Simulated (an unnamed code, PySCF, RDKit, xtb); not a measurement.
**Isomers of C3H10GeSSi, a sample narrowed down**

A sample of isomers of C3H10GeSSi is drawn. Aim: find which of them has the lowest free energy at 298.15 K, then its properties. The sample is small against all isomers, and the most stable one of this formula need not be in it.

The funnel: GFN2-xTB relaxations, single points with a density functional, relaxations at r2SCAN-D4/def2-SVP, harmonic vibrations (at GFN2-xTB), and a last energy at a higher level. All values are calculated.

## Step 1: Possible bonding patterns

Isomers were taken from a list of plausible structures; this is a sample, not all of them. That gives 8 candidates.

```tsv
label	SMILES	spin
c072	C=C[SiH2]S[CH2][GeH3]	singlet
c251	C[S][GeH2][SiH]1CC1	singlet
c385	S[Si@@H]1C[C@@H]1[CH2][GeH3]	singlet
c508	C[S][GeH2]/[CH]=C\[SiH3]	singlet
c665	CC(=S)[SiH2][CH2][GeH3]	singlet
c809	C=C(C)[S][GeH2][SiH3]	singlet
c829	C=[CH][GeH2][S][SiH2]C	singlet
c869	C=C([CH2][GeH3])S[SiH3]	singlet
```

Candidates are built by distance geometry, with a force field where one applies, in up to four conformers (letters a to d).

## Step 2: Cheap relaxation of all starts

All 26 starts are relaxed the same way. One of them, c829c (taken from a list of plausible isomers, embedded by distance geometry and UFF), in full:

The input, start.xyz:

```xyz
16
c829c
C      1.714419     1.191362     2.433090
C      0.375115     1.127304     2.648189
C      0.182451    -0.778224    -1.778501
Ge    -0.598821    -0.440054     2.009036
S     -2.075647     0.119098     0.475234
Si    -0.546563     0.718166    -0.961830
H      2.220329     2.079810     2.783021
H      2.237885     0.439708     1.932058
H     -0.200849     1.907978     3.126617
H      0.413798    -1.481412     1.448499
H     -1.316937    -1.075913     3.196720
H      0.452639     1.547585    -0.341273
H     -1.202916     1.489029    -1.992317
H     -0.595251    -1.423879    -2.191383
H      0.880570    -0.453808    -2.562567
H      0.735622    -1.352832    -0.971709
```

On the command line:

```bash
$ xtb start.xyz --gfn 2 --opt
```

The log of the run, cut to the lines that bear on the results:

```text
* xtb version 6.7.1
[...]
          :  # basis functions                  52          :
[...]
          :  # electrons                        36          :
[...]
          :  Hamiltonian                  GFN2-xTB          :
[...]
          :  net charge                          0          :
          :  unpaired electrons                  0          :
[...]
   *** convergence criteria satisfied after 15 iterations ***
[...]
   *** GEOMETRY OPTIMIZATION CONVERGED AFTER 39 ITERATIONS ***
[...]
   *** convergence criteria satisfied after 3 iterations ***
[...]
         ::                     SUMMARY                     ::
         :::::::::::::::::::::::::::::::::::::::::::::::::::::
         :: total energy             -18.425407417685 Eh    ::
         :: gradient norm              0.000880843382 Eh/a0 ::
         :: HOMO-LUMO gap              3.538223491557 eV    ::
         ::.................................................::
         :: SCC energy               -18.645325375616 Eh    ::
         :: -> isotropic ES            0.020904293865 Eh    ::
         :: -> anisotropic ES          0.002380499940 Eh    ::
         :: -> anisotropic XC          0.010150069202 Eh    ::
         :: -> dispersion             -0.013409900499 Eh    ::
         :: repulsion energy           0.219917957931 Eh    ::
         :: add. restraining           0.000000000000 Eh    ::
         :: total charge              -0.000000000000 e     ::
         :::::::::::::::::::::::::::::::::::::::::::::::::::::
[...]
        18        2.0000           -0.3677395             -10.0067 (HOMO)
        19                         -0.2377122              -6.4685 (LUMO)
[...]
          | TOTAL ENERGY              -18.425407417685 Eh   |
          | GRADIENT NORM               0.000880843382 Eh/α |
          | HOMO-LUMO GAP               3.538223491557 eV   |
           -------------------------------------------------
[...]
```

## Step 3: Distinct minima at GFN2-xTB

26 of the 26 relaxations converged; 1 ended on a minimum already found. 25 distinct structures remain, the lowest 22 here:

```tsv
label	start	SMILES after	spin	energy (kcal/mol)
c809a	drawn	C=C(C)[S][GeH2][SiH3]	singlet	0.0
c829c	drawn	C=[CH][GeH2][S][SiH2]C	singlet	0.2
c829b	drawn	C=[CH][GeH2][S][SiH2]C	singlet	0.5
c829d	drawn	C=[CH][GeH2][S][SiH2]C	singlet	0.5
c829a	drawn	C=[CH][GeH2][S][SiH2]C	singlet	1.1
c809b	drawn	C=C(C)[S][GeH2][SiH3]	singlet	2.5
c869b	drawn	C=C([CH2][GeH3])S[SiH3]	singlet	10.6
c869a	drawn	C=C([CH2][GeH3])S[SiH3]	singlet	10.9
c508c	drawn	C[S][GeH2]/[CH]=C\[SiH3]	singlet	21.2
c508a	drawn	C[S][GeH2]/[CH]=C\[SiH3]	singlet	21.2
c508b	drawn	C[S][GeH2]/[CH]=C\[SiH3]	singlet	21.5
c251d	drawn	C[S][GeH2][SiH]1CC1	singlet	24.4
c251c	drawn	C[S][GeH2][SiH]1CC1	singlet	24.4
c251a	drawn	C[S][GeH2][SiH]1CC1	singlet	24.6
c251b	drawn	C[S][GeH2][SiH]1CC1	singlet	25.2
c072c	drawn	C=C[SiH2]S[CH2][GeH3]	singlet	25.5
c072b	drawn	C=C[SiH2]S[CH2][GeH3]	singlet	25.8
c072d	drawn	C=C[SiH2]S[CH2][GeH3]	singlet	26.1
c072a	drawn	C=C[SiH2]S[CH2][GeH3]	singlet	26.2
c385a	drawn	S[Si@@H]1C[C@@H]1[CH2][GeH3]	singlet	31.8
c385c	drawn	S[Si@@H]1C[C@@H]1[CH2][GeH3]	singlet	32.6
c665d	drawn	CC(=S)[SiH2][CH2][GeH3]	singlet	34.7
```

## Step 4: Second filter: single points

A choice of the minima (the low ones first, few conformers of a pattern, up to a cap) and the lowest that fell apart get a single point at r2SCAN-D4/def2-SVP on the tight-binding geometry, and one at HF/STO-3G for comparison. The lowest singlets are also tried as triplets at the same geometry (label ending in t). Within 30 kcal/mol but not screened, among others: c829d, c829a, c508b, c251a, c251b, c072d, c072a. The first, c809a:

The input, input.yaml:

```yaml
crystal:
  periodic: [false, false, false]
  atoms:
    - symbol: C
      position_ang: [-1.030015, -0.928901, 0.981237]
    - symbol: C
      position_ang: [-0.688014, -2.163843, 0.649095]
    - symbol: C
      position_ang: [-0.847143, -3.345082, 1.549258]
    - symbol: Ge
      position_ang: [1.093095, -0.749318, -1.515949]
    - symbol: S
      position_ang: [-0.016549, -2.596079, -0.941282]
    - symbol: Si
      position_ang: [2.527804, 0.073197, 0.166624]
    - symbol: H
      position_ang: [-0.946291, -0.097274, 0.298555]
    - symbol: H
      position_ang: [-1.440771, -0.713804, 1.953731]
    - symbol: H
      position_ang: [-1.271760, -3.048484, 2.505234]
    - symbol: H
      position_ang: [-1.499266, -4.080307, 1.079665]
    - symbol: H
      position_ang: [0.117888, -3.821732, 1.715996]
    - symbol: H
      position_ang: [0.077621, 0.239969, -2.090007]
    - symbol: H
      position_ang: [1.770443, -1.240452, -2.783347]
    - symbol: H
      position_ang: [3.537879, -0.938046, 0.474415]
    - symbol: H
      position_ang: [3.177170, 1.278827, -0.341680]
    - symbol: H
      position_ang: [1.783278, 0.398054, 1.381898]
basis:
  gaussian:
    orbitals: def2-SVP
hamiltonian:
  xc: r2scan
  dispersion: d4
scf:
  lower_state_search: "off"
```

On the command line:

```bash
$ dft run input.yaml --threads 4 --pin off --max-ram 7830MiB --events-out events.jsonl --progress --plain --runs-dir runs
```

The log of the run, cut to the lines that bear on the results:

```text
Warning: RAYON_NUM_THREADS=4 ignored (pool sized by the plan → 4); use --threads N
Functional definition: r2SCAN
  name "r2SCAN"
[...]
1806 factors; their error is unknown
[...]
mean field -78486.24513567 eV, -2884.3163088483 hartree, gradient 6.9e-6 eV, S^2 0.000000; 0 other end points of the search recorded, 0 dependent functions left out
reference -78486.24514860 eV, -2884.3163093235 hartree; 45, 45 occupied and 115, 115 virtual orbitals, 1806 factors
Total energy: -78486.36561743 eV, -2884.3207364712 hartree
Checks for a lower state left out: stability, starts, cluster_reference, orbital_swaps, neighbouring_geometries, increment
```

Run time: 2.7 s. Hardware: 4 threads of Arm Neoverse V2, shared host; peak memory 0.24 GiB.

Relative energies in kcal/mol, each column from its lowest structure that stays in one piece:

```tsv
label	SMILES	spin	GFN2-xTB	HF/STO-3G	r2SCAN-D4/def2-SVP
c829c	C=[CH][GeH2][S][SiH2]C	singlet	0.2	0.1	0.0
c829b	C=[CH][GeH2][S][SiH2]C	singlet	0.5	0.0	0.3
c809a	C=C(C)[S][GeH2][SiH3]	singlet	0.0	16.2	21.8
c251c	C[S][GeH2][SiH]1CC1	singlet	24.4	16.9	25.1
c809b	C=C(C)[S][GeH2][SiH3]	singlet	2.5	18.8	26.1
c251d	C[S][GeH2][SiH]1CC1	singlet	24.4	18.4	26.9
c072c	C=C[SiH2]S[CH2][GeH3]	singlet	25.5	24.4	29.2
c072b	C=C[SiH2]S[CH2][GeH3]	singlet	25.8	24.2	30.0
c508c	C[S][GeH2]/[CH]=C\[SiH3]	singlet	21.2	20.8	30.5
c869b	C=C([CH2][GeH3])S[SiH3]	singlet	10.6	25.8	31.1
c508a	C[S][GeH2]/[CH]=C\[SiH3]	singlet	21.2	21.7	31.6
c869a	C=C([CH2][GeH3])S[SiH3]	singlet	10.9	28.0	32.7
c829ct	C=[CH][GeH2][S][SiH2]C	triplet	–	–	95.5
c809at	C=C(C)[S][GeH2][SiH3]	triplet	–	–	108.8
```

Measured from c829c, GFN2-xTB misplaces c809b by 24 kcal/mol against r2SCAN-D4/def2-SVP, so minima dropped on its energies alone could hide the lowest isomer.

## Step 5: Third filter: density-functional geometries

3 candidates are relaxed at r2SCAN-D4/def2-SVP (chosen among the lowest in one piece, one conformer a pattern). The first, c829c:

The input, input.yaml:

```yaml
crystal:
  periodic: [false, false, false]
  atoms:
    - {symbol: C, position_ang: [1.827463, 0.851318, 2.229990]}
    - {symbol: C, position_ang: [0.524783, 0.955799, 2.429119]}
    - {symbol: C, position_ang: [0.498541, -0.472795, -1.463048]}
    - {symbol: Ge, position_ang: [-0.757350, -0.474395, 2.051239]}
    - {symbol: S, position_ang: [-2.178037, 0.089683, 0.453628]}
    - {symbol: Si, position_ang: [-0.835347, 0.816008, -1.075021]}
    - {symbol: H, position_ang: [2.514960, 1.658723, 2.435385]}
    - {symbol: H, position_ang: [2.269070, -0.063412, 1.862815]}
    - {symbol: H, position_ang: [0.113409, 1.886551, 2.801935]}
    - {symbol: H, position_ang: [-0.010617, -1.744179, 1.690791]}
    - {symbol: H, position_ang: [-1.632455, -0.773017, 3.243740]}
    - {symbol: H, position_ang: [-0.233141, 2.058065, -0.588637]}
    - {symbol: H, position_ang: [-1.746229, 1.042602, -2.188212]}
    - {symbol: H, position_ang: [0.053725, -1.426052, -1.736374]}
    - {symbol: H, position_ang: [1.122438, -0.147155, -2.289722]}
    - {symbol: H, position_ang: [1.144630, -0.643826, -0.604745]}
basis:
  gaussian: {orbitals: def2-SVP}
hamiltonian: {xc: r2scan, dispersion: d4}
scf: {lower_state_search: off}
relax: {f_tol: 0.006}
```

On the command line:

```bash
$ dft run input.yaml --threads 4 --pin off --max-ram 7830MiB --events-out events.jsonl --progress --plain --runs-dir runs
```

The log of the run, cut to the lines that bear on the results:

```text
Warning: RAYON_NUM_THREADS=4 ignored (pool sized by the plan → 4); use --threads N
[...]
Functional definition: r2SCAN
  name "r2SCAN"
[...]
1806 factors; their error is unknown
[...]
mean field -78487.18844376 eV, -2884.3509747812 hartree, gradient 7.4e-6 eV, S^2 0.000000; 0 other end points of the search recorded, 0 dependent functions left out
[...]
reference -78487.18845638 eV, -2884.3509752447 hartree; 45, 45 occupied and 115, 115 virtual orbitals, 1806 factors
[...]
Atom 12 at    -1.734469     1.032376    -2.208819 Å, force    -0.000153    -0.000428     0.000451 eV/Å
Atom 13 at     0.109501    -1.388683    -1.753241 Å, force     0.000196     0.001832     0.000134 eV/Å
Atom 14 at     1.115275    -0.013505    -2.294384 Å, force    -0.000212    -0.000016     0.000905 eV/Å
Atom 15 at     1.197680    -0.562741    -0.603306 Å, force     0.000313    -0.000089    -0.001936 eV/Å
Dipole moment:     0.515180     0.007508     0.067542 e Å
Checks for a lower state left out: stability, starts, cluster_reference, orbital_swaps, neighbouring_geometries, increment
```

Run time: 50 s. Hardware: 4 threads of Arm Neoverse V2, shared host; peak memory 0.25 GiB.

Energy change by step (eV): 0.0000, -0.0978, -0.0973, -0.1098, -0.1106, -0.1112, -0.1114, -0.1117, -0.1119, -0.1121, -0.1120, -0.1121, -0.1122, -0.1122, -0.1122, -0.1123.

After the run. Bond lengths: C1–C2 1.340 Å, C2–Ge4 1.937 Å, Ge4–S5 2.242 Å, C3–Si6 1.876 Å, S5–Si6 2.159 Å, C1–H7 1.097 Å, C1–H8 1.098 Å, C2–H9 1.098 Å, Ge4–H10 1.539 Å, Ge4–H11 1.535 Å, Si6–H12 1.495 Å, Si6–H13 1.493 Å, C3–H14 1.101 Å, C3–H15 1.103 Å, C3–H16 1.101 Å. Some angles: C1–C2–Ge4 122.5°, C2–Ge4–S5 110.3°, Ge4–S5–Si6 100.6°, C3–Si6–S5 112.8°, C1–C2–H9 119.4°, Ge4–C2–H9 118.0°, C2–C1–H7 121.9°, C2–C1–H8 121.9°, C2–Ge4–H10 108.3°, C2–Ge4–H11 112.5°.

## Step 6: After refinement

```tsv
label	spin	r2SCAN-D4/def2-SVP (kcal/mol)	r2SCAN-D4/def2-SVP, relaxed (kcal/mol)	time
c829c	singlet	0.0	0.0	50 s
c809a	singlet	21.8	20.9	2.3 min
c251c	singlet	25.1	25.3	31 s
```

c829c: Bond lengths: C1–C2 1.340 Å, C2–Ge4 1.937 Å, Ge4–S5 2.242 Å, C3–Si6 1.876 Å, S5–Si6 2.159 Å, C1–H7 1.097 Å, C1–H8 1.098 Å, C2–H9 1.098 Å, Ge4–H10 1.539 Å, Ge4–H11 1.535 Å, Si6–H12 1.495 Å, Si6–H13 1.493 Å, C3–H14 1.101 Å, C3–H15 1.103 Å, C3–H16 1.101 Å. Some angles: C1–C2–Ge4 122.5°, C2–Ge4–S5 110.3°, Ge4–S5–Si6 100.6°, C3–Si6–S5 112.8°, C1–C2–H9 119.4°, Ge4–C2–H9 118.0°, C2–C1–H7 121.9°, C2–C1–H8 121.9°, C2–Ge4–H10 108.3°, C2–Ge4–H11 112.5°.

c809a: Bond lengths: C1–C2 1.346 Å, C2–C3 1.502 Å, C2–S5 1.783 Å, Ge4–S5 2.244 Å, Ge4–Si6 2.389 Å, C1–H7 1.093 Å, C1–H8 1.094 Å, C3–H9 1.100 Å, C3–H10 1.103 Å, C3–H11 1.102 Å, Ge4–H12 1.542 Å, Ge4–H13 1.537 Å, Si6–H14 1.491 Å, Si6–H15 1.496 Å, Si6–H16 1.492 Å. Some angles: C1–C2–C3 123.2°, C1–C2–S5 125.0°, C3–C2–S5 111.8°, C2–S5–Ge4 102.6°, S5–Ge4–Si6 108.5°, C2–C1–H7 123.2°, C2–C1–H8 119.8°, C2–C3–H9 110.8°, C2–C3–H10 110.7°, C2–C3–H11 110.9°.

c251c: Bond lengths: C2–C3 1.528 Å, C1–S5 1.828 Å, Ge4–S5 2.234 Å, C2–Si6 1.880 Å, C3–Si6 1.883 Å, Ge4–Si6 2.358 Å, C1–H7 1.101 Å, C1–H8 1.099 Å, C1–H9 1.101 Å, Ge4–H10 1.545 Å, Ge4–H11 1.536 Å, Si6–H12 1.488 Å, C2–H13 1.096 Å, C2–H14 1.097 Å, C3–H15 1.097 Å, C3–H16 1.097 Å. Some angles: C2–C3–Si6 66.0°, C3–C2–Si6 66.1°, C1–S5–Ge4 99.7°, S5–Ge4–Si6 110.6°, C2–Si6–C3 47.9°, C2–Si6–Ge4 119.3°, C3–Si6–Ge4 117.5°, C2–C3–H15 116.9°, C2–C3–H16 117.0°, Si6–C3–H15 119.0°.

## Step 7: Vibrations and thermal terms

The lowest few in one piece go on as finalists. In this search the thermal terms come from GFN2-xTB at its own nearest minimum. The first, c829c:

The input, start.xyz:

```xyz
16
c829c
C      1.825239     0.770662     2.221043
C      0.502611     0.946101     2.349665
C      0.518201    -0.410184    -1.456511
Ge    -0.768192    -0.495628     2.107969
S     -2.211008     0.004427     0.466449
Si    -0.859738     0.786580    -1.024492
H      2.535762     1.596385     2.351394
H      2.260529    -0.208421     1.982734
H      0.111327     1.945940     2.581213
H      0.015286    -1.779279     1.778739
H     -1.663016    -0.701691     3.338011
H     -0.279146     2.091579    -0.583581
H     -1.734469     1.032376    -2.208819
H      0.109501    -1.388683    -1.753241
H      1.115275    -0.013505    -2.294384
H      1.197680    -0.562741    -0.603306
```

On the command line:

```bash
$ xtb start.xyz --gfn 2 --ohess tight
```

The log of the run, cut to the lines that bear on the results:

```text
[...]
         ::                     SUMMARY                     ::
         :::::::::::::::::::::::::::::::::::::::::::::::::::::
         :: total energy             -18.425413719031 Eh    ::
         :: gradient norm              0.000248431577 Eh/a0 ::
         :: HOMO-LUMO gap              3.540693344559 eV    ::
         ::.................................................::
         :: SCC energy               -18.645277559990 Eh    ::
         :: -> isotropic ES            0.020895785267 Eh    ::
         :: -> anisotropic ES          0.002383615189 Eh    ::
         :: -> anisotropic XC          0.010145670151 Eh    ::
         :: -> dispersion             -0.013418766382 Eh    ::
         :: repulsion energy           0.219863840959 Eh    ::
         :: add. restraining           0.000000000000 Eh    ::
         :: total charge              -0.000000000000 e     ::
         :::::::::::::::::::::::::::::::::::::::::::::::::::::
[...]
          | TOTAL ENERGY              -18.425413719143 Eh   |
          | TOTAL ENTHALPY            -18.303068806823 Eh   |
          | TOTAL FREE ENERGY         -18.352818445711 Eh   |
          | GRADIENT NORM               0.000248399049 Eh/α |
[...]
```

## Step 8: Zero-point energy and free-energy terms

As xtb prints them, at 298.15 K, with its own treatment of low modes:

```tsv
label	SMILES	spin	lowest mode (cm⁻¹)	zero-point (kcal/mol)	G − E (kcal/mol)
c829c	C=[CH][GeH2][S][SiH2]C	singlet	36	69.1	45.6
c809a	C=C(C)[S][GeH2][SiH3]	singlet	30	67.9	44.5
c251c	C[S][GeH2][SiH]1CC1	singlet	14	71.3	47.8
```

## Step 9: The final energy

Single points at CCSD(T)/def2-SVP + MP2/def2-TZVPP - MP2/def2-SVP on the refined geometries decide the order.

c829c, CCSD(T)/def2-SVP:

The input, input.yaml:

```yaml
crystal:
  periodic: [false, false, false]
  atoms:
    - {symbol: C, position_ang: [1.825239, 0.770662, 2.221043]}
    - {symbol: C, position_ang: [0.502611, 0.946101, 2.349665]}
    - {symbol: C, position_ang: [0.518201, -0.410184, -1.456511]}
    - {symbol: Ge, position_ang: [-0.768192, -0.495628, 2.107969]}
    - {symbol: S, position_ang: [-2.211008, 0.004427, 0.466449]}
    - {symbol: Si, position_ang: [-0.859738, 0.786580, -1.024492]}
    - {symbol: H, position_ang: [2.535762, 1.596385, 2.351394]}
    - {symbol: H, position_ang: [2.260529, -0.208421, 1.982734]}
    - {symbol: H, position_ang: [0.111327, 1.945940, 2.581213]}
    - {symbol: H, position_ang: [0.015286, -1.779279, 1.778739]}
    - {symbol: H, position_ang: [-1.663016, -0.701691, 3.338011]}
    - {symbol: H, position_ang: [-0.279146, 2.091579, -0.583581]}
    - {symbol: H, position_ang: [-1.734469, 1.032376, -2.208819]}
    - {symbol: H, position_ang: [0.109501, -1.388683, -1.753241]}
    - {symbol: H, position_ang: [1.115275, -0.013505, -2.294384]}
    - {symbol: H, position_ang: [1.197680, -0.562741, -0.603306]}
basis:
  gaussian:
    orbitals: def2-SVP
correlation:
  method: ccsd_t
  frozen_orbitals: {C: 1, Si: 5, H: 0, Ge: 9, S: 5}
```

On the command line:

```bash
$ dft run input.yaml --threads 4 --pin off --max-ram 7830MiB --events-out events.jsonl --progress --plain --runs-dir runs
```

The log of the run, cut to the lines that bear on the results:

```text
Warning: RAYON_NUM_THREADS=4 ignored (pool sized by the plan → 4); use --threads N
Functional definition: HF
  name "HF"
[...]
1597 factors; integrals over basis functions are off by at most 1.5e-3 eV
[...]
mean field -78388.55421201 eV, -2880.7262336208 hartree, gradient 1.8e-6 eV, S^2 0.000000; 0 other end points of the search recorded, 0 dependent functions left out; unrestricted orbitals would lower it
22 core orbitals not correlated: weight in the atoms' cores, before any rotation towards them, 1.000 or more for the frozen orbitals, at most 0.000 for the correlated occupied ones
reference -78388.55421201 eV, -2880.7262336208 hartree; 23, 23 occupied and 115, 115 virtual orbitals, 1597 factors
second order -23.79223652 eV of doubles, -0.00000000 eV of singles
cycle   1  -24.85214208 eV  change    -1.1e0 eV  update   1.2e-1
[...]
cycle   9  -25.75899331 eV  change    2.8e-6 eV  update   1.8e-5
perturbative correction -0.85129386 eV, -0.0312844724 hartree
Total energy: -78415.16449918 eV, -2881.7041436374 hartree
```

Wall time 47 s (4 threads of Arm Neoverse V2, shared host); peak memory 1.5 GiB.

## Step 10: c829c at MP2/def2-TZVPP

The input, input.yaml:

```yaml
crystal:
  periodic: [false, false, false]
  atoms:
    - symbol: C
      position_ang: [1.825239, 0.770662, 2.221043]
    - symbol: C
      position_ang: [0.502611, 0.946101, 2.349665]
    - symbol: C
      position_ang: [0.518201, -0.410184, -1.456511]
    - symbol: Ge
      position_ang: [-0.768192, -0.495628, 2.107969]
    - symbol: S
      position_ang: [-2.211008, 0.004427, 0.466449]
    - symbol: Si
      position_ang: [-0.859738, 0.786580, -1.024492]
    - symbol: H
      position_ang: [2.535762, 1.596385, 2.351394]
    - symbol: H
      position_ang: [2.260529, -0.208421, 1.982734]
    - symbol: H
      position_ang: [0.111327, 1.945940, 2.581213]
    - symbol: H
      position_ang: [0.015286, -1.779279, 1.778739]
    - symbol: H
      position_ang: [-1.663016, -0.701691, 3.338011]
    - symbol: H
      position_ang: [-0.279146, 2.091579, -0.583581]
    - symbol: H
      position_ang: [-1.734469, 1.032376, -2.208819]
    - symbol: H
      position_ang: [0.109501, -1.388683, -1.753241]
    - symbol: H
      position_ang: [1.115275, -0.013505, -2.294384]
    - symbol: H
      position_ang: [1.197680, -0.562741, -0.603306]
basis:
  gaussian:
    orbitals: def2-TZVPP
correlation:
  method: mp2
  frozen_orbitals: {C: 1, Si: 5, H: 0, Ge: 9, S: 5}
```

On the command line:

```bash
$ dft run input.yaml --threads 4 --pin off --max-ram 7830MiB --events-out events.jsonl --progress --plain --runs-dir runs
```

The log of the run, cut to the lines that bear on the results:

```text
Warning: RAYON_NUM_THREADS=4 ignored (pool sized by the plan → 4); use --threads N
Functional definition: HF
  name "HF"
[...]
2133 factors; integrals over basis functions are off by at most 1.2e-3 eV
[...]
mean field -78405.88941323 eV, -2881.3632905157 hartree, gradient 1.4e-6 eV, S^2 0.000000; 0 other end points of the search recorded, 0 dependent functions left out
22 core orbitals not correlated: weight in the atoms' cores, before any rotation towards them, 1.000 or more for the frozen orbitals, at most 0.000 for the correlated occupied ones
reference -78405.88941323 eV, -2881.3632905157 hartree; 23, 23 occupied and 320, 320 virtual orbitals, 2133 factors
second order -29.00998389 eV of doubles, -0.00000000 eV of singles
Total energy: -78434.89939712 eV, -2882.4293877599 hartree
```

Wall time 14 s (4 threads of Arm Neoverse V2, shared host); peak memory 1.4 GiB.

(Part 1 of 2 ends here.)
